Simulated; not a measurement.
# GaSn: candidate structures

2 trial structures of GaSn are relaxed, then compared.

Method: DFT PBE, scalar-relativistic, plane waves, PAW.

## Step 1: The system as given

Symmetry: I4/mmm, No. 139, tetragonal system. The conventional cell has a = 4.076 Å, b = 4.076 Å, c = 5.696 Å, α = 90.00°, β = 90.00°, γ = 90.00°. Around Ga (site symmetry 4/mmm) lie 6 Sn at 2.85 to 2.88 Å. Sn (site symmetry 4/mmm) has 6 Ga at 2.85 to 2.88 Å as nearest neighbours.

Coordinates:

```
CELL_PARAMETERS angstrom
-2.03801 2.03801 2.84788
2.03801 -2.03801 2.84788
2.03801 2.03801 -2.84788
ATOMIC_POSITIONS crystal
Ga 0.00000 0.00000 0.00000
Sn 0.50000 0.50000 0.00000
```

This is candidate A: CoO type (I4/mmm, No. 139).

## Step 2: Quick check of gap, pressure and forces (candidate A)

Contents of input.yaml:

```yaml
crystal:
  lattice:
    - [-2.0380102518, 2.0380102518, 2.8478757134]
    - [2.0380102518, -2.0380102518, 2.8478757134]
    - [2.0380102518, 2.0380102518, -2.8478757134]
  atoms:
    - { symbol: Ga, position: [0.0, 0.0, 0.0] }
    - { symbol: Sn, position: [0.5, 0.5, 0.0] }
basis:
  ecutwfc: 420
kpoints:
  mp_grid: { grid: [6, 6, 6] }
hamiltonian:
  xc: pbe
scf:
  occupations: { method: gaussian, width: 0.1 }
  lower_state_search: "off"
output:
  forces: true
  stress: true
  eigenvalues: true
```

On the command line:

```console
dft run input.yaml --threads 1 --pin off --max-ram 2560MiB --backend cpu --events-out ev --progress --plain --runs-dir out
```

The log of the run, cut to the lines that bear on the results:

```text
Warning: RAYON_NUM_THREADS=1 ignored (pool sized by the plan → 1); use --threads N
[...]
Pseudopotentials: kind: paw
Pseudopotential: Ga, paw, valence charge 13, recommended cutoff 420 eV (normal), Ga.paw
Pseudopotential: Sn, paw, valence charge 14, recommended cutoff 420 eV (normal), Sn.paw
Functional definition: PBE
[...]
Crystal: 2 atoms, lattice volume = 47.314 Å³
Basis set: ecut = 420 eV, 925 PW (Γ), exchange–correlation on 60×60×60 points (8 copies of the dense FFT grid, shifted against one another)
Bands: 18, of which v1, the nominal top of the filled ones, is band 14 counted from 1 (13 counted from 0)
Symmetry: 16 space group operations
Space group: I4/mmm (ITA 139), of the structure as read, at distance tolerance 3.6e-5 Å
[...]
SCF converged after 6 iterations
Free energy (F): -9807.068553 eV
[...]
E sigma→0 (E₀):  -9807.067266 eV
Entropy (-TS):   -0.002574 eV (-1.287 meV/atom)
Fermi energy:    9.720141 eV
[...]
--- Forces (eV/Å), atoms counted from 1 ---
  atom   1  Ga    -0.00000000     0.00000000    -0.00000000
  atom   2  Sn     0.00000000     0.00000000     0.00000000
[...]
--- Stress (GPa, compression-positive) ---
        1.063241       0.000000       0.000000
        0.000000       1.063241       0.000000
        0.000000       0.000000       3.613408
  P = ⅓ Tr σ = 1.9133 GPa (19.133 kbar)
--- Band table (eV; the first three rows and the last of 30) ---
  k-point 0: bands = ["-11.5933", "-11.5926", "-11.5653", "-11.5653", "-11.5647", "-4.9991", "-4.9986", "-4.9908", "-4.9908", "-4.9897", "-1.0985", "10.9603", "11.1176", "11.1176", "11.3791", "16.6709", "16.6709", "16.7014"]
[...]
```

Wall time 3 s (1 thread of Arm Neoverse N1, shared host); peak memory 0.34 GiB.

Read-out: pressure 1.9 GPa, largest force 0.00 eV/Å, gap on this mesh none (metal). By this gap the next run takes a mesh of 20×20×20.

## Step 3: Full relaxation (candidate A)

Changes to input.yaml since step 2:

```diff
@@ -11,3 +11,3 @@
 kpoints:
-  mp_grid: { grid: [6, 6, 6] }
+  mp_grid: { grid: [20, 20, 20] }
 hamiltonian:
@@ -16,3 +16,2 @@
   occupations: { method: gaussian, width: 0.1 }
-  lower_state_search: "off"
 output:
@@ -21 +20,6 @@
   eigenvalues: true
+relax:
+  adjacent_minimum: "off"
+  f_tol: 0.01
+  max_steps: 80
+  cell: { stress_tol: 0.05 }
```

On the command line:

```console
dft run input.yaml --threads 1 --pin off --max-ram 2560MiB --backend cpu --events-out ev --progress --plain --runs-dir out
```

The log of the run:

```text
Warning: RAYON_NUM_THREADS=1 ignored (pool sized by the plan → 1); use --threads N
Engine: dft, aarch64-unknown-linux-gnu
[... 4 set-up lines as earlier in the session ...]
  parameter kappa = 0.804
  parameter beta = 0.06672455060314922
  exchange = pbe_x(kappa = kappa, mu = beta*pi^2/3)
  correlation = pbe_c(beta = beta)
Crystal: 2 atoms, lattice volume = 47.314 Å³
Basis set: ecut = 420 eV, 925 PW (Γ), exchange–correlation on 60×60×60 points (8 copies of the dense FFT grid, shifted against one another)
Bands: 18, of which v1, the nominal top of the filled ones, is band 14 counted from 1 (13 counted from 0)
[... 2 set-up lines as earlier in the session ...]
k-points: 641 of 8000
Non-local potential: Ga, projectors of the file, l = 0: 2, l = 1: 2, l = 2: 3, l = 3: 1
Non-local potential: Sn, projectors of the file, l = 0: 2, l = 1: 2, l = 2: 2, l = 3: 2
PAW form: soft (Blöchl's): semilocal exchange-correlation on the pseudo side does not see the compensation charge
PAW one-centre angular grid: Ga, 590 points (default); XC on 64 Gauss nodes
PAW one-centre angular grid: Sn, 590 points (default); XC on 64 Gauss nodes
Initial density: superposition of atomic densities (neutral atoms: chi_scale 0, normalization atom), corrected by the library's trained network
Initial wavefunctions: pseudopotential atomic-orbital guess
Functional: x = pbe(κ = 0.804, μ = 0.2195149727645171), c = pbe(β = 0.06672455060314922)
SCF iter   1: F=—  HF=-9807.060287 eV  |F-HF|=—  |Δ(HF+E_count)|=         —  Δρ=1.30e-3  dr2=9.88e-4  ethr=1.77e-3  ⟨swp⟩=5.4  Hψ=55003  notcnv=0
preconditioner: auto → Kerker (q_TF=auto, 2.485 Å⁻¹)  [metal: Δε(μ)=0.000 eV  Ē_g=19.186 eV  σ=0.100 eV  W_gap=0.00  n_scr=14 (ndim 8)  ℏωp=28.1 eV  f_vac=0.000  D(μ)=1.05/eV (n_scr^D=8)]
SCF iter   2: F=—  HF=-9807.059442 eV  |F-HF|=—  |Δ(HF+E_count)|=   8.45e-4  Δρ=9.03e-4  dr2=5.32e-4  ethr=3.66e-6  ⟨swp⟩=2.2  Hψ=21763  notcnv=0
SCF iter   3: F=—  HF=-9807.059421 eV  |F-HF|=—  |Δ(HF+E_count)|=   2.15e-5  Δρ=4.29e-4  dr2=1.31e-4  ethr=1.97e-6  ⟨swp⟩=2.8  Hψ=22094  notcnv=0
SCF iter   4: F=—  HF=-9807.059413 eV  |F-HF|=—  |Δ(HF+E_count)|=   7.68e-6  Δρ=2.26e-4  dr2=1.52e-5  ethr=4.85e-7  ⟨swp⟩=2.1  Hψ=17200  notcnv=0
SCF iter   5: F=—  HF=-9807.059403 eV  |F-HF|=—  |Δ(HF+E_count)|=   1.01e-5  Δρ=1.46e-4  dr2=4.91e-6  ethr=5.62e-8  ⟨swp⟩=2.0  Hψ=19472  notcnv=0
SCF iter   6: F=—  HF=-9807.059401 eV  |F-HF|=—  |Δ(HF+E_count)|=   2.03e-6  Δρ=2.07e-5  dr2=3.17e-7  ethr=1.82e-8  ⟨swp⟩=2.0  Hψ=19748  notcnv=0
SCF iter   7: F=-9807.059401 eV  HF=-9807.059401 eV  |F-HF|=4.58e-8  |Δ(HF+E_count)|=   1.11e-7  Δρ=1.41e-5  dr2=5.14e-8  ethr=3.70e-10  ⟨swp⟩=6.6  Hψ=48013  notcnv=0
SCF 1 converged in 7 iterations: F = -9807.059401 eV  dr2 = 5.14e-8
relax step   1: F+E_penalty+E_count = -9807.05940116 eV  Δ(F+E_penalty+E_count) = +0.000e0 eV  max|allowed force component| = 7.534e-29 eV/Å  Δτ_max = 0.0000 Å  P = +1.650 GPa  Ω = 47.314 Å³  (7 SCF iters, dr2 threshold 1.00e-7 eV, accepted)
Crystal: 2 atoms, lattice volume = 49.396 Å³
Basis set: ecut = 420 eV, 941 PW (Γ), exchange–correlation on 60×60×60 points (8 copies of the dense FFT grid, shifted against one another)
Initial density: handed on by an earlier stage of this run
Initial wavefunctions: those handed on with the density
iter 1 solved again at ethr=1.99e-6 eV; its pass at ethr=3.10e-3 eV (dr2=5.37e-4 eV) is discarded
SCF iter   1: F=—  HF=-9807.066983 eV  |F-HF|=—  |Δ(HF+E_count)|=         —  Δρ=1.15e-3  dr2=6.06e-4  ethr=1.99e-6  ⟨swp⟩=2.0  Hψ=76677  notcnv=0
preconditioner: auto → Kerker (q_TF=auto, 2.467 Å⁻¹)  [metal: Δε(μ)=0.001 eV  Ē_g=19.014 eV  σ=0.100 eV  W_gap=0.01  n_scr=14 (ndim 8)  ℏωp=27.5 eV  f_vac=0.000  D(μ)=1.08/eV (n_scr^D=8)]
SCF iter   2: F=—  HF=-9807.066954 eV  |F-HF|=—  |Δ(HF+E_count)|=   2.92e-5  Δρ=7.51e-4  dr2=2.54e-4  ethr=1.99e-6  ⟨swp⟩=2.0  Hψ=16145  notcnv=0
SCF iter   3: F=—  HF=-9807.066984 eV  |F-HF|=—  |Δ(HF+E_count)|=   3.00e-5  Δρ=2.24e-4  dr2=2.16e-5  ethr=9.42e-7  ⟨swp⟩=2.0  Hψ=16902  notcnv=0
SCF iter   4: F=—  HF=-9807.066972 eV  |F-HF|=—  |Δ(HF+E_count)|=   1.16e-5  Δρ=8.23e-5  dr2=3.35e-6  ethr=8.01e-8  ⟨swp⟩=2.0  Hψ=16905  notcnv=0
SCF iter   5: F=—  HF=-9807.066974 eV  |F-HF|=—  |Δ(HF+E_count)|=   1.72e-6  Δρ=2.76e-5  dr2=5.43e-7  ethr=1.24e-8  ⟨swp⟩=2.1  Hψ=16133  notcnv=0
SCF iter   6: F=-9807.066974 eV  HF=-9807.066974 eV  |F-HF|=9.42e-9  |Δ(HF+E_count)|=   2.71e-7  Δρ=7.90e-6  dr2=4.24e-8  ethr=7.41e-10  ⟨swp⟩=5.6  Hψ=49859  notcnv=0
SCF 2 converged in 6 iterations: F = -9807.066974 eV  dr2 = 4.24e-8
relax step   2: F+E_penalty+E_count = -9807.06697414 eV  Δ(F+E_penalty+E_count) = -7.573e-3 eV  max|allowed force component| = 7.534e-29 eV/Å  Δτ_max = 0.0000 Å  P = -0.494 GPa  Ω = 49.396 Å³  energy of the carried Pulay correction = -5.043e-4 eV  (6 SCF iters, dr2 threshold 2.00e-7 eV, accepted)
Crystal: 2 atoms, lattice volume = 48.919 Å³
iter 1 solved again at ethr=8.37e-8 eV; its pass at ethr=3.10e-3 eV (dr2=2.26e-5 eV) is discarded
SCF iter   1: F=—  HF=-9807.067972 eV  |F-HF|=—  |Δ(HF+E_count)|=         —  Δρ=2.40e-4  dr2=2.48e-5  ethr=8.37e-8  ⟨swp⟩=3.2  Hψ=74283  notcnv=0
preconditioner: auto → Kerker (q_TF=auto, 2.471 Å⁻¹)  [metal: Δε(μ)=0.004 eV  Ē_g=19.037 eV  σ=0.100 eV  W_gap=0.02  n_scr=14 (ndim 8)  ℏωp=27.6 eV  f_vac=0.000  D(μ)=1.07/eV (n_scr^D=8)]
SCF iter   2: F=—  HF=-9807.067971 eV  |F-HF|=—  |Δ(HF+E_count)|=   7.89e-7  Δρ=1.56e-4  dr2=1.00e-5  ethr=8.37e-8  ⟨swp⟩=2.0  Hψ=16804  notcnv=0
SCF iter   3: F=—  HF=-9807.067973 eV  |F-HF|=—  |Δ(HF+E_count)|=   1.40e-6  Δρ=4.87e-5  dr2=1.00e-6  ethr=3.71e-8  ⟨swp⟩=2.0  Hψ=16809  notcnv=0
SCF iter   4: F=-9807.067972 eV  HF=-9807.067972 eV  |F-HF|=4.45e-8  |Δ(HF+E_count)|=   4.74e-7  Δρ=1.70e-5  dr2=1.33e-7  ethr=7.41e-10  ⟨swp⟩=3.4  Hψ=48840  notcnv=0
SCF 3 converged in 4 iterations: F = -9807.067972 eV  dr2 = 1.33e-7
relax step   3: F+E_penalty+E_count = -9807.06797241 eV  Δ(F+E_penalty+E_count) = -9.983e-4 eV  max|allowed force component| = 6.040e-31 eV/Å  Δτ_max = 0.0000 Å  P = -0.048 GPa  Ω = 48.919 Å³  energy of the carried Pulay correction = -3.904e-4 eV  (4 SCF iters, dr2 threshold 2.00e-7 eV, accepted)
Crystal: 2 atoms, lattice volume = 48.869 Å³
iter 1 solved again at ethr=2.44e-8 eV; its pass at ethr=3.10e-3 eV (dr2=6.59e-6 eV) is discarded
SCF iter   1: F=—  HF=-9807.068031 eV  |F-HF|=—  |Δ(HF+E_count)|=         —  Δρ=1.17e-4  dr2=1.06e-5  ethr=2.44e-8  ⟨swp⟩=3.6  Hψ=73651  notcnv=0
preconditioner: auto → Kerker (q_TF=auto, 2.471 Å⁻¹)  [metal: Δε(μ)=0.001 eV  Ē_g=19.045 eV  σ=0.100 eV  W_gap=0.01  n_scr=14 (ndim 8)  ℏωp=27.6 eV  f_vac=0.000  D(μ)=1.07/eV (n_scr^D=8)]
SCF iter   2: F=—  HF=-9807.068030 eV  |F-HF|=—  |Δ(HF+E_count)|=   1.19e-6  Δρ=7.89e-5  dr2=4.96e-6  ethr=2.44e-8  ⟨swp⟩=1.0  Hψ=11538  notcnv=0
SCF iter   3: F=—  HF=-9807.068028 eV  |F-HF|=—  |Δ(HF+E_count)|=   1.45e-6  Δρ=8.42e-6  dr2=4.03e-8  ethr=1.84e-8  ⟨swp⟩=2.0  Hψ=13749  notcnv=0
SCF iter   4: F=-9807.068028 eV  HF=-9807.068029 eV  |F-HF|=7.18e-9  |Δ(HF+E_count)|=   2.37e-8  Δρ=4.54e-6  dr2=8.67e-9  ethr=1.03e-10  ⟨swp⟩=5.0  Hψ=41183  notcnv=0
SCF 4 converged in 4 iterations: F = -9807.068028 eV  dr2 = 8.67e-9
relax step   4: F+E_penalty+E_count = -9807.06802850 eV  Δ(F+E_penalty+E_count) = -5.608e-5 eV  max|allowed force component| = 5.384e-29 eV/Å  Δτ_max = 0.0000 Å  P = -0.002 GPa  Ω = 48.869 Å³  energy of the carried Pulay correction = -3.786e-4 eV  (4 SCF iters, dr2 threshold 2.79e-8 eV, accepted)
Initial wavefunctions: pseudopotential atomic-orbital guess (no wavefunctions were taken with the density)
iter 1 solved again at ethr=2.57e-7 eV; its pass at ethr=3.10e-3 eV (dr2=6.93e-5 eV) is discarded
SCF iter   1: F=—  HF=-9807.067428 eV  |F-HF|=—  |Δ(HF+E_count)|=         —  Δρ=4.69e-4  dr2=2.39e-6  ethr=2.57e-7  ⟨swp⟩=2.2  Hψ=80785  notcnv=0
preconditioner: auto → Kerker (q_TF=auto, 2.471 Å⁻¹)  [metal: Δε(μ)=0.001 eV  Ē_g=19.045 eV  σ=0.100 eV  W_gap=0.00  n_scr=14 (ndim 8)  ℏωp=27.6 eV  f_vac=0.000  D(μ)=1.07/eV (n_scr^D=8)]
SCF iter   2: F=—  HF=-9807.068149 eV  |F-HF|=—  |Δ(HF+E_count)|=   7.21e-4  Δρ=2.39e-4  dr2=7.41e-7  ethr=8.85e-9  ⟨swp⟩=2.0  Hψ=16823  notcnv=0
SCF iter   3: F=—  HF=-9807.068390 eV  |F-HF|=—  |Δ(HF+E_count)|=   2.41e-4  Δρ=3.72e-5  dr2=2.12e-8  ethr=2.75e-9  ⟨swp⟩=2.0  Hψ=16641  notcnv=0
SCF iter   4: F=—  HF=-9807.068395 eV  |F-HF|=—  |Δ(HF+E_count)|=   5.83e-6  Δρ=3.27e-6  dr2=2.05e-9  ethr=7.84e-11  ⟨swp⟩=2.0  Hψ=17010  notcnv=0
SCF iter   5: F=—  HF=-9807.068395 eV  |F-HF|=—  |Δ(HF+E_count)|=   2.18e-8  Δρ=8.24e-7  dr2=2.38e-10  ethr=7.60e-12  ⟨swp⟩=2.0  Hψ=16099  notcnv=0
SCF iter   6: F=—  HF=-9807.068395 eV  |F-HF|=—  |Δ(HF+E_count)|=  5.35e-10  Δρ=3.22e-7  dr2=2.41e-11  ethr=1.00e-12  ⟨swp⟩=2.0  Hψ=16949  notcnv=0
SCF iter   7: F=-9807.068395 eV  HF=-9807.068395 eV  |F-HF|=1.82e-12  |Δ(HF+E_count)|=  2.26e-10  Δρ=6.40e-8  dr2=2.45e-12  ethr=1.00e-12  ⟨swp⟩=5.8  Hψ=45850  notcnv=0
SCF 5 converged in 7 iterations: F = -9807.068395 eV  dr2 = 2.45e-12
relax step   5: F+E_penalty+E_count = -9807.06839539 eV  Δ(F+E_penalty+E_count) = -3.669e-4 eV  max|allowed force component| = 5.237e-29 eV/Å  Δτ_max = 0.0000 Å  P = -0.005 GPa  Ω = 48.869 Å³  stress off target by 6.41e-3 GPa  SCF on the basis re-selected at this cell (its energy is not comparable with the rows above)  (7 SCF iters)
basis re-selected at this cell: Δ(F+E_penalty+E_count) = -3.669e-4 eV, ΔP = -0.003 GPa vs the last step (what re-selecting the basis moved, of the pressure what is left beyond the Pulay correction that the steps carried, after the strain that the cell walked since its last selection, with what the two solves' SCF thresholds leave and, on support functions, any second-order correction that the steps lacked; it is no measure of the basis error at this ecutwfc). This SCF's stress stands 6.41e-3 GPa from its target on what of the cell is left free (relax.cell.stress_tol is 5.00e-2 GPa) and its largest allowed force component is 5.24e-29 eV/Å (relax.f_tol is 1.00e-2 eV/Å): within both
SCF converged after 7 iterations
Free energy (F): -9807.068395 eV
Harris-Foulkes:  -9807.068395 eV  (|F-HF|=1.82e-12)
Internal energy: -9807.063021 eV  (E = F + TS)
E sigma→0 (E₀):  -9807.065708 eV
Entropy (-TS):   -0.005374 eV (-2.687 meV/atom)
Fermi energy:    9.319798 eV
--- Per-component energies (eV) ---
  E_band       = -139.442429
  E_kinetic    = 300.807214
  E_local      = -2796.746080  (includes V_loc(G=0)·N_el)
  E_nonlocal   = 389.732088
  E_hartree    = 1440.697920
  E_xc         = -451.549945
  E_vxc        = -153.695615  (∫ρ·V_xc dr)
  E_paw        = -6121.840141  (= ΣΔE_a)
  E_vpaw       = -760.935778  (= ΣTr[D̂ρ^β])
  E_aug_tail   = -0.000112  (compensation charges beyond the density's cutoff)
  E_ewald      = -2568.163965
  E_smearing   = -0.005374  (= −TS)
  E_closure    = 0.000000  (closes the sum)
  Σ components = -9807.068395   (vs F -9807.068395, Δ=0.00e0)
--- Forces (eV/Å), atoms counted from 1 ---
  atom   1  Ga    -0.00000000    -0.00000000    -0.00000000
  atom   2  Sn     0.00000000     0.00000000     0.00000000
  max |Σ_I F_I| component: 1.02e-28 eV/Å
--- Stress (GPa, compression-positive) ---
       -0.006414      -0.000000      -0.000000
       -0.000000      -0.006414       0.000000
       -0.000000       0.000000      -0.000962
  P = ⅓ Tr σ = -0.0046 GPa (-0.046 kbar)
--- Band table (eV; the first three rows and the last of 641) ---
  k-point 0: bands = ["-12.0186", "-12.0186", "-11.9935", "-11.9935", "-11.9935", "-5.4321", "-5.4321", "-5.4230", "-5.4230", "-5.4230", "-1.3162", "10.5904", "10.5913", "10.5913", "10.6095", "16.1936", "16.1936", "16.1940"]
  k-point 1: bands = ["-12.0187", "-12.0183", "-11.9938", "-11.9928", "-11.9928", "-5.4340", "-5.4319", "-5.4232", "-5.4227", "-5.4227", "-1.2716", "9.7156", "10.4727", "10.4735", "11.5876", "15.5205", "15.8414", "16.2761"]
  k-point 2: bands = ["-12.0189", "-12.0174", "-11.9946", "-11.9906", "-11.9906", "-5.4396", "-5.4314", "-5.4239", "-5.4218", "-5.4218", "-1.1377", "8.9346", "10.1643", "10.1651", "12.6671", "14.1609", "15.2519", "16.4190"]
  k-point 640: bands = ["-12.0371", "-12.0059", "-12.0049", "-11.9640", "-11.9640", "-5.4995", "-5.4323", "-5.4246", "-5.4040", "-5.4040", "2.2452", "4.9677", "6.2116", "7.8360", "7.8360", "12.7653", "19.1811", "19.1811"]
--- Relaxed structure (4 steps of the walk, 4 accepted, 1 SCFs on fresh bases) ---
  F+E_penalty+E_count = -9807.06839539 eV   max|allowed force component| = 5.237e-29 eV/Å   (the final SCF, on the basis selected at the relaxed cell)
  cell:  # Å, volume = 48.8691 Å³
    - [-2.051931043926857, 2.051931043926857, 2.901677832077489]
    - [2.051931043926857, -2.051931043926857, 2.901677832077489]
    - [2.051931043926857, 2.051931043926857, -2.901677832077489]
  atoms:
    - { symbol: Ga, position: [6.762689591140623e-35, 7.094917922904718e-35, 3.322283317640952e-36] }
    - { symbol: Sn, position: [0.5, 0.5, -2.1675344874686162e-36] }
```

It took 4.5 min on 1 thread of Arm Neoverse N1, shared host; peak memory 0.77 GiB.

Relaxation path:

| step | E - E(step 1) (eV/cell) | largest force component (eV/Å) | pressure (GPa) | volume (Å³) |
| --- | --- | --- | --- | --- |
| 1 | 0.0000 | 0.0000 | 1.65 | 47.31 |
| 2 | -0.0076 | 0.0000 | -0.49 | 49.40 |
| 3 | -0.0086 | 0.0000 | -0.05 | 48.92 |
| 4 | -0.0086 | 0.0000 | 0.00 | 48.87 |
| 5 | -0.0090 | 0.0000 | 0.00 | 48.87 |

Step 1 is the start. Step 5 repeats the geometry before it on a plane-wave basis chosen anew for that cell, so its energy need not be comparable with the rows above.

Lengths and angles in the start's conventional setting:

|  | before | after | change |
| --- | --- | --- | --- |
| a (Å) | 4.076 | 4.104 | +0.7 % |
| b (Å) | 4.076 | 4.104 | +0.7 % |
| c (Å) | 5.696 | 5.803 | +1.9 % |
| volume (Å³/atom) | 23.66 | 24.43 | +3.3 % |
| shortest distance (Å) | 2.848 | 2.902 | +1.9 % |
| space group (0.01 Å) | I4/mmm | Fm-3m | changed |

## Step 4: Candidate B: caesium chloride type (Pm-3m, No. 221)

It takes space group Pm-3m (No. 221, cubic). The conventional cell has a = 3.543 Å, b = 3.543 Å, c = 3.543 Å, α = 90.00°, β = 90.00°, γ = 90.00°. Ga (site symmetry m-3m) has 8 Sn at 3.07 Å as nearest neighbours. Sn (site symmetry m-3m) has 8 Ga at 3.07 Å as nearest neighbours.

```xyz
2
Lattice="3.5425 0.0000 0.0000 0.0000 3.5425 0.0000 0.0000 0.0000 3.5425" Properties=species:S:1:pos:R:3 pbc="T T T"
Ga    0.0000    0.0000    0.0000
Sn    1.7713    1.7713    1.7713
```

[end of part 1 of 3]
